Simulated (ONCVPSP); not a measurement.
**Nobelium: generating and testing an ONCV potential**

Task: generate the file, and judge it by its errors in other configurations, its logarithmic derivatives, its ghosts and its cutoff.

The numbers are computed with ONCVPSP 4.0.1 (PBE, scalar-relativistic, spin-unpolarised reference atom).

### Step 1. The atom and the settings

Typed settings, in words:

* element: nobelium (No, Z = 102)
* type: optimised norm-conserving Vanderbilt (ONCV)
* frozen core: [Rn]
* valence charge: 16
* reference configuration: 5f14 7s2
* partial waves: 7s: rc 3.20 bohr, ncon 4, nbas 7, qcut 2 1/bohr, 1 projector; p scattering state at 0.17 Ha: rc 3.45 bohr, ncon 3, nbas 6, qcut 2.7 1/bohr, 2 projectors, debl 1.9 Ha; d scattering state at 0.04 Ha: rc 2.50 bohr, ncon 3, nbas 8, qcut 4 1/bohr, 3 projectors, debl 2.5 Ha; 5f: rc 1.25 bohr, ncon 3, nbas 8, qcut 14 1/bohr, 2 projectors, debl 3.2 Ha
* local potential: polynomial inside 1.15 bohr (lpopt 5, dvloc0 3 Ha)
* core correction: Teter function, fcfact 4.5, rcfact 1.2

An earlier all-electron run gives the scale for the radii.

All-electron outer shells of the reference configuration (PBE, scalar-relativistic, ld1.x):

```
shell  level (eV)  outermost node (bohr)  outermost maximum (bohr)
   5f       -5.78                   0.36                      0.79
   7s       -4.13                   1.45                      3.12
   7p       -0.79                   1.95                      5.08
   6d       -0.25                   0.88                      2.52
```

### Step 2. Generation

The input, No.dat:

```
# ATOM AND REFERENCE CONFIGURATION
# atsym  z   nc   nv     iexc    psfile
  No 102.00   15    2        4      upf
#
#   n    l    f
    1    0    2.00
    2    0    2.00
    2    1    6.00
    3    0    2.00
    3    1    6.00
    3    2   10.00
    4    0    2.00
    4    1    6.00
    4    2   10.00
    4    3   14.00
    5    0    2.00
    5    1    6.00
    5    2   10.00
    6    0    2.00
    6    1    6.00
    5    3   14.00
    7    0    2.00
#
# PSEUDOPOTENTIAL AND OPTIMIZATION
# lmax
    3
#
#   l,   rc,      ep,       ncon, nbas, qcut
    0    3.20    0.00    4    7    2.00
    1    3.45    0.17    3    6    2.70
    2    2.50    0.04    3    8    4.00
    3    1.25    0.00    3    8   14.00
#
# LOCAL POTENTIAL
# lloc, lpopt,  rc(5),   dvloc0
    4    5    1.15    3.00
#
# VANDERBILT-KLEINMAN-BYLANDER PROJECTORs
# l, nproj, debl
    0    1    3.10
    1    2    1.90
    2    3    2.50
    3    2    3.20
#
# MODEL CORE CHARGE
# icmod, fcfact, rcfact
    3    4.50    1.20
#
# LOG DERIVATIVE ANALYSIS
# epsh1, epsh2, depsh
   -2.00    5.00    0.02
#
# OUTPUT GRID
# rlmax, drl
    6.00    0.01
#
# TEST CONFIGURATIONS
# ncnf
    4
# nvcnf
#   n    l    f
    2
    5    3   14.00
    7    0    1.00
#
    2
    5    3   14.00
    7    0    0.00
#
    2
    5    3   13.00
    7    0    0.00
#
    2
    5    3   14.00
    7    0    1.50
#
```

The run is started by

```console
$ oncvpsp.x < No.dat > No.out
```

Output in No.out (without the consistency checks and plot data):

```text
ONCVPSP  (Optimized Norm-Conservinng Vanderbilt PSeudopotential)
scalar-relativistic version 4.0.1

#   n    l    f        energy (Ha)
    1    0    2.00    -5.5298632E+03
    2    0    2.00    -1.0773001E+03
    2    1    6.00    -8.5453939E+02
    3    0    2.00    -2.8046417E+02
    3    1    6.00    -2.2013811E+02
    3    2   10.00    -1.7664558E+02
    4    0    2.00    -7.5447781E+01
    4    1    6.00    -5.5870781E+01
    4    2   10.00    -3.9293112E+01
    4    3   14.00    -2.2744886E+01
    5    0    2.00    -1.7413148E+01
    5    1    6.00    -1.1110612E+01
    5    2   10.00    -5.3839501E+00
    6    0    2.00    -2.3522091E+00
    6    1    6.00    -9.4089508E-01
    5    3   14.00    -2.1236513E-01
    7    0    2.00    -1.5169702E-01

Reference configufation results
  iterations    35
  all-electron total energy (Ha)   -3.65924894D+04

Begin loop to  construct optimized pseudo wave functions
and semi-local pseudopoentials for all angular momenta

Calculating optimized projector #   1

 for l=   0

    Fraction of norm inside rc  0.389077
    Optimizing pswf for qcut=   2.01 a_B^-1,  ecut=   2.01 Ha
    Residual kinetic energy error=  1.81D-03 Ha

    Energy error per electron        Cutoff
         Ha          eV             Ha
         0.01000     0.27211        1.26
         0.00100     0.02721        2.86
         0.00010     0.00272        9.85
         0.00001     0.00027       12.00

WARNING wellstate: moderately localized bound state found for n= 7 l=  1
WARNING scattering state with energy  0.05000000
WARNING will be used for the first projector

   Wellstate for l =  1  n =  7
     eigenvalue =   0.0500
     asymptotic potential =   0.5500
     half-point radius =  6.6684

   Wellstate for l =  1  n = 10
     eigenvalue =   1.9500
     asymptotic potential =   2.4500
     half-point radius =  6.7173

Calculating optimized projector #   1

 for l=   1

    Fraction of norm inside rc  0.252886
    Optimizing pswf for qcut=   2.70 a_B^-1,  ecut=   3.66 Ha
    Residual kinetic energy error=  2.23D-05 Ha

    Energy error per electron        Cutoff
         Ha          eV             Ha
         0.01000     0.27211        0.55
         0.00100     0.02721        1.42
         0.00010     0.00272        1.96
         0.00001     0.00027        8.67

Calculating optimized projector #   2

 for l=   1

    Fraction of norm inside rc  0.155615
    Optimizing pswf for qcut=   2.70 a_B^-1,  ecut=   3.66 Ha
    Residual kinetic energy error=  4.88D-03 Ha

    Energy error per electron        Cutoff
         Ha          eV             Ha
         0.01000     0.27211        3.69
         0.00100     0.02721        5.72
         0.00010     0.00272       14.71
         0.00001     0.00027       33.19

WARNING wellstate: moderately localized bound state found for n= 6 l=  2
WARNING scattering state with energy  0.05000000
WARNING will be used for the first projector

   Wellstate for l =  2  n =  6
     eigenvalue =   0.0500
     asymptotic potential =   0.5500
     half-point radius =  4.9908

   Wellstate for l =  2  n =  8
     eigenvalue =   2.5500
     asymptotic potential =   3.0500
     half-point radius =  3.9603

   Wellstate for l =  2  n = 10
     eigenvalue =   5.0500
     asymptotic potential =   5.5500
     half-point radius =  4.5287

Calculating optimized projector #   1

 for l=   2

    Fraction of norm inside rc  0.478447
    Optimizing pswf for qcut=   4.00 a_B^-1,  ecut=   8.01 Ha
    Residual kinetic energy error=  8.30D-05 Ha

    Energy error per electron        Cutoff
         Ha          eV             Ha
         0.01000     0.27211        4.74
         0.00100     0.02721        6.43
         0.00010     0.00272        7.89
         0.00001     0.00027       26.68

Calculating optimized projector #   2

 for l=   2

    Fraction of norm inside rc  0.215388
    Optimizing pswf for qcut=   4.00 a_B^-1,  ecut=   8.01 Ha
    Residual kinetic energy error=  6.22D-04 Ha

    Energy error per electron        Cutoff
         Ha          eV             Ha
         0.01000     0.27211        6.51
         0.00100     0.02721        7.74
         0.00010     0.00272       16.83
         0.00001     0.00027       40.59

Calculating optimized projector #   3

 for l=   2

    Fraction of norm inside rc  0.127347
    Optimizing pswf for qcut=   4.00 a_B^-1,  ecut=   8.01 Ha
    Residual kinetic energy error=  2.69D-02 Ha

    Energy error per electron        Cutoff
         Ha          eV             Ha
         0.01000     0.27211        8.64
         0.00100     0.02721       10.18
         0.00010     0.00272       24.66
         0.00001     0.00027       64.15

   Wellstate for l =  3  n =  7
     eigenvalue =   2.9876
     asymptotic potential =   3.4876
     half-point radius =  3.1981

Calculating optimized projector #   1

 for l=   3

    Fraction of norm inside rc  0.735299
    Optimizing pswf for qcut=  13.99 a_B^-1,  ecut=  97.93 Ha
    Residual kinetic energy error=  5.93D-07 Ha

    Energy error per electron        Cutoff
         Ha          eV             Ha
         0.01000     0.27211       62.53
         0.00100     0.02721       73.64
         0.00010     0.00272       82.43
         0.00001     0.00027       89.32

Calculating optimized projector #   2

 for l=   3

    Fraction of norm inside rc  0.056752
    Optimizing pswf for qcut=  13.99 a_B^-1,  ecut=  97.93 Ha
    Residual kinetic energy error=  4.61D-07 Ha

    Energy error per electron        Cutoff
         Ha          eV             Ha
         0.01000     0.27211       56.96
         0.00100     0.02721       70.40
         0.00010     0.00272       80.83
         0.00001     0.00027       88.87

Construct Vanderbilt / Kleinmman-Bylander projectors

B matrix Hermiticity error, ll=   1
   1   2    6.6681E-05

  Orthonormal projector coefficients  4.0598E+00  3.0834E-01

B matrix Hermiticity error, ll=   2
   1   2   -1.7612E-04
   1   3   -1.9452E-04
   2   3   -2.2970E-04

  Orthonormal projector coefficients  9.2997E+00  2.4433E+00  5.8728E-01

B matrix Hermiticity error, ll=   3
   1   2   -7.2245E-04

  Orthonormal projector coefficients -1.0171E+01 -2.8355E+00

Model core correction analysis
  based on d2Exc/dn_idn_j

d2excae - all-electron derivatives

   -1.541097D-02   -1.560337D-03
   -1.560025D-03   -2.655850D-02

d2excps - pseudofunction derivatives with no core correction

   -3.067561D-02   -1.926814D-03
   -1.926100D-03   -3.019147D-02

rms 2nd derivative error    7.849779E-03

rmatch, rhocmatch    2.3842    0.2091

Teter function model core charge with specified parameters

d2excps - pseudofunction derivatives with core correction

   -2.958043D-02   -1.672111D-03
   -1.671467D-03   -2.881673D-02

rms 2nd derivative error    7.174573E-03

Pseudoatom total energy  -92.908988

Diagnostic tests using Vanderbilt-Kleinman-Bylander pseudopotentials
  1 or more projectors used as specified by nproj input data

   l    rcore       rmatch      e in        delta e   norm test  slope test

   0   3.2155011   3.3131307  -0.1516970  -0.0000002   1.0000000   1.0000080

   1   3.4548121   3.5597077   0.0500000  -0.0000366   0.9999955   0.9999955
   1   3.4548121   3.5597077   1.9500000  -0.0001923   1.0005028   1.0005028

   2   2.5011139   2.5770532   0.0500000  -0.0000279   1.0000556   1.0000556
   2   2.5011139   2.5770532   2.5500000   0.0000367   1.0002329   1.0002329
   2   2.5011139   2.5770532   5.0500000  -0.0000010   1.0004370   1.0004370

   3   1.2570880   1.2952559  -0.2123651  -0.0000237   1.0002953   1.0002597
   3   1.2570880   1.2952559   2.9876349   0.0000530   1.0007005   1.0007005

 Testing for bound ghosts
   n   l    E NL Schr. Eq   E Basis Diag.   E Cutoff

       0                      -11.237194     12.10  WARNING - GHOST(-)
       0                       -1.220209     12.10  WARNING - GHOST(-)
   1   0       -0.151697       -0.150619     12.10

       1                       -5.117389     12.72  WARNING - GHOST(-)
       1                       -0.017367     12.72  WARNING - GHOST(-)

   3   2       -0.009176        0.009515     70.71

   4   3       -0.212389       -0.208758    246.10

 Testing for highly-localized positive-energy ghosts
       l    <radius>/rc     E Basis Diag.   E Cutoff

       1        0.909785        2.112065     12.72  WARNING - GHOST(+)

Test configuration 0

   n   l     f        eae           eps        diff
   1   0  2.0000-5529.86323149
   2   0  2.0000-1077.30011503
   2   1  6.0000 -854.53939301
   3   0  2.0000 -280.46416750
   3   1  6.0000 -220.13810519
   3   2 10.0000 -176.64557692
   4   0  2.0000  -75.44778052
   4   1  6.0000  -55.87078147
   4   2 10.0000  -39.29311161
   4   3 14.0000  -22.74488631
   5   0  2.0000  -17.41314830
   5   1  6.0000  -11.11061221
   5   2 10.0000   -5.38395006
   6   0  2.0000   -2.35220913
   6   1  6.0000   -0.94089508
   5   3 14.0000   -0.21236513   -0.21238880   -2.37D-05
   7   0  2.0000   -0.15169702   -0.15169726   -2.45D-07

    Total energies and differences
      AE_ref= -3.65924894D+04  AE_tst= -3.65924894D+04  dif=  0.00D+00
      PS_ref= -9.29089884D+01  PS_tst= -9.29089884D+01  dif= -5.97D-13
      PSP excitation error=  5.97D-13

Test configuration 1

   n   l     f        eae           eps        diff
   1   0  2.0000-5530.12175616
   2   0  2.0000-1077.55776377
   2   1  6.0000 -854.79703823
   3   0  2.0000 -280.72106805
   3   1  6.0000 -220.39499648
   3   2 10.0000 -176.90248328
   4   0  2.0000  -75.70478705
   4   1  6.0000  -56.12780583
   4   2 10.0000  -39.55012795
   4   3 14.0000  -23.00182393
   5   0  2.0000  -17.67026527
   5   1  6.0000  -11.36792549
   5   2 10.0000   -5.64158403
   6   0  2.0000   -2.61187850
   6   1  6.0000   -1.19970850
   5   3 14.0000   -0.47051223   -0.47184827   -1.34D-03
   7   0  1.0000   -0.35988176   -0.35850656    1.38D-03

    Total energies and differences
      AE_ref= -3.65924894D+04  AE_tst= -3.65922364D+04  dif=  2.53D-01
      PS_ref= -9.29089884D+01  PS_tst= -9.26562948D+01  dif=  2.53D-01
      PSP excitation error=  3.18D-04

Test configuration 2

   n   l     f        eae           eps        diff
   1   0  2.0000-5530.42172799
   2   0  2.0000-1077.85625283
   2   1  6.0000 -855.09551677
   3   0  2.0000 -281.01832212
   3   1  6.0000 -220.69223384
   3   2 10.0000 -177.19974518
   4   0  2.0000  -76.00220232
   4   1  6.0000  -56.42524550
   4   2 10.0000  -39.84755213
   4   3 14.0000  -23.29912068
   5   0  2.0000  -17.96781365
   5   1  6.0000  -11.66576338
   5   2 10.0000   -5.93987723
   6   0  2.0000   -2.91265190
   6   1  6.0000   -1.49770612
   5   3 14.0000   -0.76909210   -0.77199112   -2.90D-03

    Total energies and differences
      AE_ref= -3.65924894D+04  AE_tst= -3.65917609D+04  dif=  7.29D-01
      PS_ref= -9.29089884D+01  PS_tst= -9.21834880D+01  dif=  7.26D-01
      PSP excitation error=  3.05D-03

Test configuration 3

   n   l     f        eae           eps        diff
   1   0  2.0000-5531.03382061
   2   0  2.0000-1078.47752165
   2   1  6.0000 -855.71653521
   3   0  2.0000 -281.64908262
   3   1  6.0000 -221.32306283
   3   2 10.0000 -177.83035937
   4   0  2.0000  -76.63169731
   4   1  6.0000  -57.05436266
   4   2 10.0000  -40.47668652
   4   3 14.0000  -23.92928669
   5   0  2.0000  -18.59457532
   5   1  6.0000  -12.28864658
   5   2 10.0000   -6.55530777
   6   0  2.0000   -3.47082994
   6   1  6.0000   -2.00726702
   5   3 13.0000   -1.34801453   -1.40441778   -5.64D-02

    Total energies and differences
      AE_ref= -3.65924894D+04  AE_tst= -3.65907057D+04  dif=  1.78D+00
      PS_ref= -9.29089884D+01  PS_tst= -9.11022140D+01  dif=  1.81D+00
      PSP excitation error= -2.31D-02

Test configuration 4

   n   l     f        eae           eps        diff
   1   0  2.0000-5529.98656385
   2   0  2.0000-1077.42308430
   2   1  6.0000 -854.66236133
   3   0  2.0000 -280.58682322
   3   1  6.0000 -220.26075719
   3   2 10.0000 -176.76823526
   4   0  2.0000  -75.57048193
   4   1  6.0000  -55.99349084
   4   2 10.0000  -39.41581784
   4   3 14.0000  -22.86755932
   5   0  2.0000  -17.53590064
   5   1  6.0000  -11.23345003
   5   2 10.0000   -5.50692898
   6   0  2.0000   -2.47611103
   6   1  6.0000   -1.06455698
   5   3 14.0000   -0.33560739   -0.33618267   -5.75D-04
   7   0  1.5000   -0.25192397   -0.25150101    4.23D-04

    Total energies and differences
      AE_ref= -3.65924894D+04  AE_tst= -3.65923890D+04  dif=  1.00D-01
      PS_ref= -9.29089884D+01  PS_tst= -9.28085203D+01  dif=  1.00D-01
      PSP excitation error=  1.25D-05
```

It took 8 s on 1 thread, shared host.

The projector energies used in the p channel were 0.050, 1.950 Ha; the program set a typed value aside. The projector energies used in the d channel were 0.050, 2.550, 5.050 Ha; the program set a typed value aside.

Partial waves on a coarse radial grid (AE all-electron, PS pseudo):

```
r (bohr)    7s AE   7s PS    5f AE   5f PS
   0.173  -0.0833  0.0067  -0.5459  0.0226
   0.345   0.0849  0.0165  -0.0574  0.2514
   0.518   0.1235  0.0317   0.7005  0.7194
   0.690  -0.0887  0.0528   1.0235  1.0595
   0.862  -0.2341  0.0796   1.0410  1.0809
   1.035  -0.2476  0.1113   0.9330  0.9421
   1.208  -0.1699  0.1473   0.7939  0.7938
   1.380  -0.0507  0.1877   0.6619  0.6617
   1.553   0.0786  0.2337   0.5467  0.5465
   1.725   0.1990  0.2850   0.4513  0.4512
   1.898   0.3035  0.3409   0.3728  0.3727
   2.070   0.3884  0.3980   0.3094  0.3093
   2.242   0.4548  0.4523   0.2578  0.2578
   2.415   0.5045  0.4996   0.2157  0.2156
   2.588   0.5394  0.5362   0.1813  0.1812
   2.760   0.5618  0.5605   0.1532  0.1532
   2.932   0.5739  0.5737   0.1301  0.1301
   3.105   0.5777  0.5777   0.1108  0.1108
   3.278   0.5745  0.5745   0.0948  0.0948
   3.450   0.5658  0.5658   0.0815  0.0814
   3.623   0.5527  0.5527   0.0701  0.0701
   3.795   0.5361  0.5361   0.0606  0.0606
   3.968   0.5167  0.5167   0.0524  0.0524
   4.140   0.4955  0.4955   0.0455  0.0455
   4.312   0.4729  0.4729   0.0396  0.0395
   4.485   0.4493  0.4493   0.0344  0.0344
```

Densities times 4π (e/bohr³); a dash where the program caps the true core:

```
r (bohr)  pseudo valence  true core  model core
   0.173          0.2423          –      0.9302
   0.518           27.01          –      0.8481
   0.862           22.03      27.41      0.7045
   1.208           6.076      6.737      0.5302
   1.553            1.78      2.571      0.3601
   1.898          0.6044     0.9367      0.2187
   2.242          0.2665     0.3258      0.1175
   2.588          0.1545     0.1106     0.05437
   2.932          0.1041    0.03774     0.02117
   3.278         0.07314    0.01287    0.006466
   3.623         0.05179   0.004436    0.001378
   3.968         0.03636   0.001538   0.0001383
   4.312         0.02524  0.0005375   2.347e-07
```

### Step 3. The configuration tests of the same run

The tests as a table, with energies relative to 5f14 7s2.

```csv
valence configuration,charge,ΔE all-electron (eV),error AE − PS (meV)
5f14 7s1,+1,6.885,+8.7
5f14 7s0,+2,19.825,+83
5f13 7s0,+3,48.536,-629
5f14 7s1.5,+0.5,2.734,+0.3
```

### Step 4. Does it scatter like the atom?

Taken from the files of the generation run. The phase is arctan(r·R′/R) of the radial function R, unwrapped, with energies in Ha. A pole is an energy at which the radial function vanishes at the test radius. The pseudo phase is shifted by a multiple of π to meet the all-electron one at the reference energy. Levels narrower than the energy grid can be missing from the poles. The last column is the largest difference on the grid between −0.5 and +0.5 Ha.

| channel | radius (bohr) | reference (Ha) | poles AE | poles PS | window around the reference with phases within 0.05 rad (Ha) | largest difference near zero (rad) |
| --- | --- | --- | --- | --- | --- | --- |
| s | 3.25 | -0.15 | 0.57, 3.60 | -1.21, 0.55, 2.96 | -1.2 to 1.2 | 0.002 |
| p | 3.50 | 0.05 | -0.92, 1.05, 3.86 | 1.00, 2.14, 4.01 | -0.7 to 2.0 | 0.020 |
| d | 2.53 | 0.05 | 0.85 | 0.85 | the whole range | 0.000 |
| f | 1.27 | -0.21 | 1.30 | 1.30 | the whole range | 0.000 |

Phases (rad) along the scan:

```
E (Ha)    p AE     p PS    s AE    s PS
 -1.98   1.391   -1.742   1.370   4.507
 -1.62   1.363   -1.764   1.335   4.471
 -1.26   1.311   -1.797   1.280   4.369
 -0.90  -1.677   -1.851   1.169   1.174
 -0.54  -1.934   -1.963   0.810   0.812
 -0.18  -2.321   -2.333  -0.764  -0.764
  0.18  -3.925   -3.930  -1.391  -1.392
  0.54  -4.511   -4.523  -1.562  -1.566
  0.90  -4.669   -4.682  -1.673  -1.689
  1.26  -4.764   -4.778  -1.823  -1.905
  1.62  -4.876   -4.888  -2.360  -3.414
  1.98  -5.197   -5.199  -4.134  -4.445
  2.34  -7.183   -9.715  -4.493  -4.604
  2.70  -7.648  -10.706  -4.600  -4.675
  3.06  -7.755  -10.861  -4.656  -4.726
  3.42  -7.809  -10.928  -4.696  -4.778
  3.78  -7.846  -10.972  -4.729  -4.854
  4.14  -7.880  -11.009  -4.763  -5.056
  4.50  -7.918  -11.050  -4.808  -6.712
  4.86  -7.977  -11.113  -4.884  -7.588
```

### Step 5. Convergence and ghost test

Read off the output, the cutoffs (Ha) at which the residual kinetic energy of the hardest occupied pseudo-wave falls to 1 and 0.1 mHa per electron: 74 Ha and 82 Ha.

The program's own ghost test: GHOST(-) flagged for s at -305.8 eV, s at -33.2 eV, p at -139.3 eV (a further GHOST(-) flag falls on a real empty level of the atom); GHOST(+) flagged for p at 57.5 eV.

Cutoff (Ha) at which the first wave of each channel reaches a given error (Ha per electron):

```
  error     s    p     d     f
1.0e-02   1.3  0.6   4.7  62.5
3.2e-03   1.7  1.2   5.6  68.4
1.0e-03   2.9  1.4   6.4  73.6
3.2e-04   6.9  1.7   7.1  78.4
1.0e-04   9.9  2.0   7.9  82.4
3.2e-05  11.0  3.0  11.3  86.1
1.0e-05  12.0  8.7  26.7  89.3
```

### Step 6. What came out

```
                                                quantity                                             value
  cutoffs for 1 and 0.1 mHa per electron, occupied waves                                   74 Ha and 82 Ha
                                            bound ghosts  s at -305.78 eV, s at -33.20 eV, p at -139.25 eV
                                          GHOST(+) flags                                        p at 57 eV
                            largest test error (AE − PS)                            -629 meV, for 5f13 7s0
largest phase difference near zero energy, channels read                                         0.020 rad
 rms error of d²Exc/dn², without and with the model core                                 7.85 and 7.17 mHa
                 projector energies reset by the program     p: 0.050, 1.950 Ha; d: 0.050, 2.550, 5.050 Ha
```

In words: It has a bound ghost (s, p), a state that the atom doesn't have, and that rules the file out. The worst unpolarised test, 5f13 7s0, is off by 629 meV on 48.5 eV; by total energies transferability rates as poor. That test lies far up in energy; among those under 40 eV, nearer to bonding, the largest error is 83 meV. By its cutoff, 74 Ha for the looser tolerance, it is very hard. At the looser tolerance the 5f wave is the slowest; 7s needs 3 Ha. Near zero energy the phases of the channels with partial waves agree within 0.020 rad. The pseudo curves have a pole with no partner nearby in the atom's: s at -1.21 Ha. The program also flags highly localised states, GHOST(+) (p).
